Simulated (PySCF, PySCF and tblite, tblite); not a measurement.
**C₇H₁₅+: a path driven as a shift of bonds, and NMR exchange**

Aim: the barrier and rate of a shift of bonds in C₇H₁₅+ (`C[C+](C)C(C)(C)C`), and what it does to NMR lines.

Programs: PySCF 2.14.0 with density-fitted response routines of our own, and tblite 0.8.0. All values are computed, except where a source is named. Atoms count from 0 throughout.

### Step 1. The starting structure

22 atoms, charge 1, multiplicity 1; geometry from: force field or distance geometry start.

Bonds of the start (Å): C0–C1 1.52, C0–H7 1.08, C0–H8 1.10, C0–H9 1.08, C1–C2 1.50, C1–C3 1.53, C2–H10 1.10, C2–H11 1.08, C2–H12 1.09, C3–C4 1.53, C3–C5 1.55, C3–C6 1.54, C4–H13 1.10, C4–H14 1.10, C4–H15 1.09, C5–H16 1.10, C5–H17 1.10, C5–H18 1.09, C6–H19 1.09, C6–H20 1.10, C6–H21 1.10.

### Step 2. GFN2-xTB relaxation, start minimum

The job: settings as JSON, then the geometry in Å.

```
{"job": {"xc": "GFN2-xTB", "basis": "xTB", "kind": "relax"}, "charge": 1, "multiplicity": 1}
C      1.618300    -1.121800     0.803900
C      0.899000     0.082200     0.225800
C      1.761500     1.094800    -0.462700
C     -0.604800     0.037300    -0.025700
C     -0.884500    -0.711200    -1.331000
C     -1.345300    -0.704100     1.120200
C     -1.201200     1.451700    -0.114300
H      1.514700    -1.975100     0.141900
H      1.212500    -1.384300     1.788600
H      2.674000    -0.927400     0.947900
H      1.429400     2.111900    -0.217200
H      2.799500     1.014900    -0.169200
H      1.692800     0.966800    -1.540300
H     -0.504300    -1.739800    -1.313800
H     -1.962500    -0.749000    -1.541100
H     -0.412700    -0.205400    -2.177100
H     -1.126300    -0.239300     2.097700
H     -1.057200    -1.765700     1.179500
H     -2.427000    -0.672000     0.980700
H     -0.808900     2.000800    -0.969000
H     -2.295400     1.418400    -0.217100
H     -0.982000     2.035700     0.791600
```

Command:

```bash
$ OMP_NUM_THREADS=1 python ens_run.py task.json out
```

This one command runs the whole study; its stages follow in the order run.

Output:

```text
step      E/eV     max force
  0    -603.23604    2.201
  1    -603.41391    1.180
  2    -603.47598    0.476
  3    -603.50579    0.357
  4    -603.52774    0.381
  5    -603.54351    0.414
  6    -603.55819    0.299
  7    -603.56709    0.293
  8    -603.57163    0.172
  9    -603.57408    0.143
 10    -603.57621    0.116
 11    -603.57845    0.185
 12    -603.58066    0.166
 13    -603.58245    0.083
 14    -603.58393    0.087
 15    -603.58550    0.129
 16    -603.58719    0.153
 17    -603.58865    0.097
 18    -603.58966    0.059
 19    -603.59042    0.064
 20    -603.59116    0.098
 21    -603.59204    0.096
 22    -603.59318    0.094
 23    -603.59481    0.106
 24    -603.59725    0.158
 25    -603.60043    0.168
 26    -603.60366    0.139
 27    -603.60612    0.087
 28    -603.60805    0.091
 29    -603.61039    0.127
 30    -603.61315    0.143
 31    -603.61570    0.111
 32    -603.61774    0.114
 33    -603.61930    0.168
 34    -603.62159    0.160
 35    -603.62450    0.123
 36    -603.62774    0.160
 37    -603.63054    0.144
 38    -603.63409    0.123
 39    -603.63705    0.110
 40    -603.63912    0.100
 41    -603.63996    0.131
 42    -603.64057    0.137
 43    -603.64176    0.071
 44    -603.64233    0.052
 45    -603.64297    0.065
 46    -603.64354    0.065
 47    -603.64442    0.075
 48    -603.64542    0.055
 49    -603.64639    0.053
 50    -603.64721    0.060
 51    -603.64793    0.073
 52    -603.64823    0.051
 53    -603.64865    0.094
 54    -603.64918    0.056
 55    -603.64968    0.034
 56    -603.65046    0.037
 57    -603.65135    0.045
 58    -603.65207    0.057
 59    -603.65258    0.052
 60    -603.65305    0.045
 61    -603.65344    0.040
 62    -603.65378    0.043
 63    -603.65409    0.035
 64    -603.65437    0.035
 65    -603.65460    0.035
 66    -603.65476    0.028
 67    -603.65483    0.020
 68    -603.65487    0.014
 69    -603.65492    0.012
 70    -603.65495    0.009
 71    -603.65498    0.010
 72    -603.65500    0.013
 73    -603.65504    0.017
 74    -603.65508    0.017
 75    -603.65511    0.012
 76    -603.65513    0.006
 77    -603.65514    0.006
 78    -603.65515    0.006
 79    -603.65516    0.005
 80    -603.65516    0.004
 81    -603.65517    0.004
 82    -603.65517    0.004
 83    -603.65517    0.005
 84    -603.65518    0.003
 85    -603.65518    0.003
 86    -603.65519    0.004
 87    -603.65519    0.006
 88    -603.65520    0.005
 89    -603.65521    0.003
 90    -603.65521    0.002
 91    -603.58236    0.996
 92    -603.63398    0.421
 93    -603.64846    0.281
 94    -603.65208    0.150
 95    -603.65340    0.071
 96    -603.65385    0.050
 97    -603.65425    0.050
 98    -603.65449    0.047
 99    -603.65474    0.038
100    -603.65495    0.032
101    -603.65513    0.031
102    -603.65530    0.030
103    -603.65547    0.039
104    -603.65561    0.035
105    -603.65570    0.018
106    -603.65574    0.013
107    -603.65578    0.017
108    -603.65581    0.021
109    -603.65584    0.015
110    -603.65586    0.008
111    -603.65587    0.008
112    -603.65589    0.010
113    -603.65590    0.007
114    -603.65591    0.006
115    -603.65592    0.008
116    -603.65593    0.012
117    -603.65594    0.011
118    -603.65595    0.005
119    -603.65595    0.005
120    -603.65596    0.008
121    -603.65597    0.010
122    -603.65598    0.009
123    -603.65599    0.006
124    -603.65600    0.008
125    -603.65601    0.010
126    -603.65603    0.012
127    -603.65605    0.008
128    -603.65606    0.007
129    -603.65607    0.009
130    -603.65608    0.013
131    -603.65609    0.010
132    -603.65610    0.008
133    -603.65611    0.008
134    -603.65612    0.011
135    -603.65614    0.012
136    -603.65614    0.006
137    -603.65615    0.005
138    -603.65615    0.006
139    -603.65616    0.011
140    -603.65617    0.013
141    -603.65618    0.010
142    -603.65618    0.005
143    -603.65619    0.005
144    -603.65619    0.006
145    -603.65619    0.007
146    -603.65620    0.005
147    -603.65620    0.006
148    -603.65621    0.005
149    -603.65621    0.004
150    -603.65621    0.004
151    -603.65621    0.005
152    -603.65622    0.004
153    -603.65622    0.005
154    -603.65622    0.005
155    -603.65623    0.004
156    -603.65623    0.004
157    -603.65623    0.004
158    -603.65623    0.004
159    -603.65624    0.002
```

Relaxing gained 0.420 eV and moved the atoms by 0.33 Å on average (rms).

### Step 3. Relaxed scan, to the middle

The job: settings as JSON, then the geometry in Å.

```
{"job": {"xc": "GFN2-xTB", "basis": "xTB", "coordinate": [["d", [7, 0], 1], ["d", [7, 1], -1]], "kind": "drive"}, "charge": 1, "multiplicity": 1}
C      1.557297    -1.113267     0.736868
C      0.874999     0.013610     0.124572
C      1.680501     1.122437    -0.359595
C     -0.585592     0.041204    -0.004801
C     -0.758962    -0.761377    -1.339164
C     -1.329965    -0.702996     1.109476
C     -1.180859     1.436182    -0.195133
H      0.983029    -2.036116     0.741876
H      1.706144    -0.845901     1.792394
H      2.553131    -1.274330     0.325814
H      1.454814     2.008808     0.245085
H      2.748702     0.925881    -0.325159
H      1.393432     1.420882    -1.370198
H     -0.364993    -1.770566    -1.266022
H     -1.828776    -0.822035    -1.525194
H     -0.291850    -0.254813    -2.178815
H     -1.104581    -0.259085     2.075906
H     -1.089605    -1.760836     1.146077
H     -2.399840    -0.618837     0.942100
H     -0.799297     1.936294    -1.080335
H     -2.258725     1.358086    -0.304551
H     -0.980412     2.058823     0.673885
```

Output:

```text
point  coordinate     E/eV
  0     -0.947     -603.60953
  1     -0.790     -603.55770
  2     -0.654     -603.43984
  3     -0.511     -603.28351
  4     -0.360     -603.10990
  5     -0.208     -602.93392
  6     -0.051     -602.76707
```

The highest point is number 6, 19.4 kcal/mol above the first.

### Step 4. Relaxed scan, from the middle, back

The job: settings as JSON, then the geometry in Å.

```
{"job": {"xc": "GFN2-xTB", "basis": "xTB", "coordinate": [["d", [7, 0], 1], ["d", [7, 1], -1]], "kind": "drive"}, "charge": 1, "multiplicity": 1}
C      1.572305    -0.826749     1.122194
C      0.920731    -0.018631     0.168289
C      1.722908     0.974861    -0.588077
C     -0.581929    -0.029539    -0.018969
C     -0.874867    -0.733809    -1.358434
C     -1.303866    -0.772471     1.107519
C     -1.107235     1.412932    -0.085523
H      1.361840    -1.235109    -0.053247
H      1.031230    -1.419698     1.845578
H      2.632571    -0.707267     1.307671
H      1.630404     1.934768    -0.074261
H      2.780067     0.722742    -0.614274
H      1.360899     1.121376    -1.602353
H     -0.572355    -1.779396    -1.332532
H     -1.944532    -0.704058    -1.542977
H     -0.380484    -0.243574    -2.192648
H     -1.074574    -0.333432     2.075628
H     -1.064930    -1.833121     1.122919
H     -2.376364    -0.689478     0.956862
H     -0.731761     1.945451    -0.952700
H     -2.190607     1.388745    -0.158811
H     -0.844035     1.963448     0.813438
```

Output:

```text
point  coordinate     E/eV
  0     -0.234     -602.96509
  1     -0.360     -603.11086
  2     -0.486     -603.25639
  3     -0.607     -603.39030
  4     -0.722     -603.50407
  5     -0.834     -603.58550
  6     -0.946     -603.64018
  7     -1.049     -603.65319
```

### Step 5. Relaxed scan, from the middle, on

job is that of step 4.

Output:

```text
point  coordinate     E/eV
  0      0.038     -602.67818
  1      0.181     -602.54393
  2      0.323     -602.42041
  3      0.472     -602.31491
  4      0.630     -602.25656
  5      0.797     -602.26642
  6      0.939     -602.33245
  7      1.053     -603.00834
```

The highest point is number 4, 9.7 kcal/mol above the first.

### Step 6. Nudged elastic band, leg 1

The job: settings as JSON, then the geometry in Å.

```
{"job": {"xc": "GFN2-xTB", "basis": "xTB", "kind": "neb"}, "charge": 1, "multiplicity": 1}
C      1.554527    -0.999620     0.871942
C      0.874327     0.033630     0.108770
C      1.682931     1.051777    -0.539303
C     -0.588201     0.039730     0.001132
C     -0.764746    -0.713758    -1.361259
C     -1.310160    -0.750273     1.092581
C     -1.202490     1.437558    -0.133673
H      1.191110    -1.997136     0.615303
H      1.283954    -0.890448     1.928755
H      2.636046    -0.966887     0.771520
H      1.868636     1.825720     0.218493
H      2.663927     0.682195    -0.835574
H      1.189698     1.557000    -1.365771
H     -0.393278    -1.733188    -1.310306
H     -1.833607    -0.745804    -1.559306
H     -0.278607    -0.196912    -2.183206
H     -1.115102    -0.316018     2.070568
H     -1.023131    -1.797456     1.110260
H     -2.381901    -0.709597     0.920649
H     -0.875745     1.958982    -1.027818
H     -2.283707     1.348958    -0.186312
H     -0.956349     2.043534     0.734664
```

Output:

```text
image   E - E0 / eV
  0       0.0000
  1       0.0495
  2       0.4522
  3       1.3046
  4       0.7644
  5       0.5665
  6       0.5229
```

The highest point is number 3, 30.1 kcal/mol above the first.

### Step 7. Saddle search, leg 1

The job: settings as JSON, then the geometry in Å.

```
{"job": {"xc": "GFN2-xTB", "basis": "xTB", "kind": "saddle"}, "charge": 1, "multiplicity": 1}
C      1.354784    -0.278046     1.407102
C      1.172949    -0.340169     0.042814
C      1.853747     0.695792    -0.811939
C     -0.640634    -0.125956    -0.020990
C     -0.961174    -0.600401    -1.416019
C     -1.298136    -1.006843     1.012166
C     -0.901588     1.341246     0.176206
H      1.188321    -1.343822    -0.377730
H      1.139698    -1.111341     2.058448
H      1.678641     0.633793     1.889913
H      1.910892     1.659720    -0.314596
H      2.871854     0.351373    -0.990315
H      1.386754     0.821394    -1.783221
H     -0.836676    -1.674572    -1.527697
H     -2.013699    -0.372628    -1.595676
H     -0.399205    -0.093091    -2.193961
H     -1.215630    -0.602424     2.017163
H     -0.910548    -2.022529     0.997747
H     -2.358101    -1.075378     0.766077
H     -0.450172     1.955347    -0.597051
H     -1.981201     1.487560     0.109249
H     -0.590875     1.700974     1.152311
```

Output:

```text
step      E/eV     max force
  0    -602.35162   0.0447
  1    -602.34926   0.0927
  2    -602.35151   0.0417
  3    -602.35065   0.0253
  4    -602.34738   0.1064
  5    -602.35186   0.0367
  6    -602.35056   0.0263
  7    -602.34795   0.0421
  8    -602.34845   0.0345
  9    -602.34599   0.0307
 10    -602.34246   0.1113
 11    -602.34501   0.0353
 12    -602.34432   0.0312
 13    -602.34263   0.0311
 14    -602.34200   0.0413
 15    -602.33976   0.0455
 16    -602.34017   0.0394
 17    -602.34274   0.1082
 18    -602.34115   0.0346
 19    -602.34223   0.0412
 20    -602.34303   0.0426
 21    -602.34393   0.0385
 22    -602.34556   0.0589
 23    -602.34810   0.0604
 24    -602.35235   0.0695
 25    -602.35917   0.0887
 26    -602.36872   0.0928
 27    -602.38252   0.1213
 28    -602.40288   0.1645
 29    -602.43030   0.2120
 30    -602.46633   0.2634
 31    -602.49843   0.2295
 32    -602.55104   0.3372
 33    -602.61883   0.3834
 34    -602.66285   0.3689
 35    -602.69845   0.4590
 36    -602.70323   0.2313
 37    -602.68438   0.1707
 38    -602.66022   0.2815
 39    -602.64671   0.2089
 40    -602.62611   0.1672
 41    -602.64622   0.1732
 42    -602.66478   0.2183
 43    -602.70416   0.2382
 44    -602.75631   0.1524
 45    -602.78691   0.2945
 46    -602.78111   0.1199
 47    -602.81470   0.1138
 48    -602.85847   0.1160
 49    -602.89155   0.1626
 50    -602.91711   0.1194
 51    -602.94181   0.0975
 52    -602.95754   0.1460
 53    -602.97104   0.1759
 54    -602.97715   0.1247
 55    -602.97713   0.2049
 56    -602.98005   0.0042
 57    -602.98008   0.0052
 58    -602.98008   0.0000
lowest wavenumbers (cm-1): -87.0 47.7 151.5 220.5 250.4 261.5
```

Point group C1; 1 imaginary mode, 87i cm⁻¹, carried by C2, C0, C6, C4. It was not shown to link both ends.

The saddle lies 14.5 kcal/mol below the top of the band, so the search moved to another arrangement of the atoms than the band's.

### Step 8. Saddle search, leg 1

The job: settings as JSON, then the geometry in Å.

```
{"job": {"xc": "GFN2-xTB", "basis": "xTB", "kind": "saddle"}, "charge": 1, "multiplicity": 1}
C      1.537604    -0.507799     1.373451
C      0.972817    -0.129291     0.143092
C      1.775341     0.842823    -0.698423
C     -0.589659    -0.114891    -0.050750
C     -0.966173    -0.665297    -1.429151
C     -1.293025    -0.930333     1.030931
C     -1.007174     1.357289     0.051044
H      1.193977    -1.177978    -0.218088
H      1.007642    -1.117711     2.090788
H      2.539155    -0.196840     1.646027
H      1.712306     1.843308    -0.275317
H      2.827110     0.567237    -0.728596
H      1.404910     0.889343    -1.717283
H     -0.792785    -1.737789    -1.493549
H     -2.024182    -0.496458    -1.609695
H     -0.420094    -0.174289    -2.230160
H     -1.163616    -0.484490     2.014787
H     -0.960065    -1.966365     1.053217
H     -2.359583    -0.946732     0.819539
H     -0.665367     1.931238    -0.803946
H     -2.093911     1.401589     0.067597
H     -0.635227     1.813436     0.964484
```

Output:

```text
step      E/eV     max force
  0    -602.25656   0.2452
  1    -602.25106   0.1223
  2    -602.25088   0.0910
  3    -602.25135   0.0184
  4    -602.25133   0.0130
  5    -602.25133   0.0164
  6    -602.25133   0.0000
lowest wavenumbers (cm-1): -423.5 80.8 159.8 206.1 257.3 264.5
```

Point group C1; 1 imaginary mode, 424i cm⁻¹, carried by H7, H9, C1. Steps downhill from it reached both ends.

### Step 9. DFT refinement, start: PBE0-D3(BJ)/def2-SVP

The job: settings as JSON, then the geometry in Å.

```
{"job": {"xc": "PBE0", "basis": "def2-SVP", "kind": "refine"}, "charge": 1, "multiplicity": 1}
C      1.554527    -0.999620     0.871942
C      0.874327     0.033630     0.108770
C      1.682931     1.051777    -0.539303
C     -0.588201     0.039730     0.001132
C     -0.764746    -0.713758    -1.361259
C     -1.310160    -0.750273     1.092581
C     -1.202490     1.437558    -0.133673
H      1.191110    -1.997136     0.615303
H      1.283954    -0.890448     1.928755
H      2.636046    -0.966887     0.771520
H      1.868636     1.825720     0.218493
H      2.663927     0.682195    -0.835574
H      1.189698     1.557000    -1.365771
H     -0.393278    -1.733188    -1.310306
H     -1.833607    -0.745804    -1.559306
H     -0.278607    -0.196912    -2.183206
H     -1.115102    -0.316018     2.070568
H     -1.023131    -1.797456     1.110260
H     -2.381901    -0.709597     0.920649
H     -0.875745     1.958982    -1.027818
H     -2.283707     1.348958    -0.186312
H     -0.956349     2.043534     0.734664
```

Output:

```text
step      E/eV     max force
  0     -7482.29496   0.4664
  1     -7482.35066   0.1589
  2     -7482.35370   0.2711
  3     -7482.35183   0.3613
  4     -7482.35689   0.1117
  5     -7482.35797   0.0761
  6     -7482.35842   0.0525
  7     -7482.35687   0.1894
  8     -7482.35880   0.0197
  9     -7482.35894   0.0762
 10     -7482.35905   0.0406
 11     -7482.35920   0.0082
```

Run time: 5 min. Hardware: 1 thread of Intel Xeon Platinum 8375C at 2.90GHz, shared host; peak memory 0.8 GiB.

Gain 0.064 eV; displacement 0.09 Å root mean square.

**DFT refinement, saddle of leg 1: PBE0-D3(BJ)/def2-SVP**

The job: settings as JSON, then the geometry in Å.

```
{"job": {"xc": "PBE0", "basis": "def2-SVP", "kind": "refine"}, "charge": 1, "multiplicity": 1}
C      1.520587    -0.424522     1.402266
C      0.989424    -0.144900     0.137510
C      1.794124     0.789897    -0.741213
C     -0.596697    -0.121172    -0.056005
C     -0.979030    -0.632588    -1.441796
C     -1.287926    -0.964358     1.008709
C     -0.991213     1.349348     0.096634
H      1.144006    -1.208016    -0.193163
H      1.007181    -1.050257     2.117816
H      2.470513    -0.011074     1.718608
H      1.759646     1.804859    -0.352589
H      2.838940     0.488320    -0.767486
H      1.421230     0.806423    -1.760204
H     -0.786792    -1.698674    -1.541376
H     -2.042432    -0.475196    -1.602022
H     -0.455765    -0.107119    -2.235183
H     -1.181263    -0.529344     1.999469
H     -0.929112    -1.991151     1.023685
H     -2.351166    -1.005237     0.784305
H     -0.626332     1.957152    -0.724912
H     -2.078605     1.402352     0.089864
H     -0.639319     1.765256     1.037084
```

Output:

```text
step      E/eV     max force
  0     -7480.83840   0.9474
  1     -7480.88039   0.4117
  2     -7480.88378   0.2472
  3     -7480.88345   0.3895
  4     -7480.88523   0.1790
  5     -7480.88427   0.1662
  6     -7480.88767   0.0786
  7     -7480.88641   0.1659
  8     -7480.88710   0.0682
  9     -7480.88762   0.0501
 10     -7480.88678   0.1940
 11     -7480.88710   0.1166
 12     -7480.88758   0.0443
 13     -7480.88738   0.0606
 14     -7480.88732   0.0532
 15     -7480.88731   0.0369
 16     -7480.88746   0.0228
 17     -7480.88750   0.0168
 18     -7480.88748   0.0353
 19     -7480.88751   0.0185
 20     -7480.88745   0.0345
 21     -7480.88752   0.0221
 22     -7480.88742   0.0572
 23     -7480.88753   0.0184
 24     -7480.88753   0.0064
```

Run time: 8.8 min. Hardware: 1 thread of Intel Xeon Platinum 8375C at 2.90GHz, shared host; peak memory 0.8 GiB.

The energy fell by 0.049 eV, and the atoms moved 0.11 Å (root mean square).

### Step 10. DFT refinement, end: PBE0-D3(BJ)/def2-SVP

The job: settings as JSON, then the geometry in Å.

```
{"job": {"xc": "PBE0", "basis": "def2-SVP", "kind": "refine"}, "charge": 1, "multiplicity": 1}
C      0.822517    -0.545520     0.535965
C      1.645831    -0.179339    -0.550627
C      2.410326     1.036835    -0.631641
C     -0.761727    -0.224271     0.214060
C     -1.183842    -0.957027    -1.046468
C     -1.516025    -0.745202     1.425674
C     -0.921660     1.278609     0.079977
H      1.677435    -0.837017    -1.414438
H      0.804549    -1.623019     0.694186
H      1.042920     0.005101     1.448720
H      2.231580     1.725876     0.190599
H      3.473988     0.756879    -0.629431
H      2.293266     1.524992    -1.603995
H     -0.938546    -2.015096    -1.003416
H     -2.264923    -0.881298    -1.146857
H     -0.738776    -0.525314    -1.939096
H     -1.186060    -0.270818     2.346086
H     -1.419170    -1.822442     1.530704
H     -2.573646    -0.518779     1.300797
H     -0.425758     1.667246    -0.805447
H     -1.982354     1.506520    -0.009432
H     -0.551796     1.805076     0.956192
```

Output:

```text
step      E/eV     max force
  0     -7481.69608   0.5260
  1     -7481.76039   0.1187
  2     -7481.76123   0.0594
  3     -7481.76193   0.0396
  4     -7481.76203   0.0168
  5     -7481.76201   0.0049
```

Run time: 2.1 min. Hardware: 1 thread of Intel Xeon Platinum 8375C at 2.90GHz, shared host; peak memory 0.68 GiB.

Gain 0.066 eV; displacement 0.05 Å root mean square.

(Part 1 of 3 ends here.)
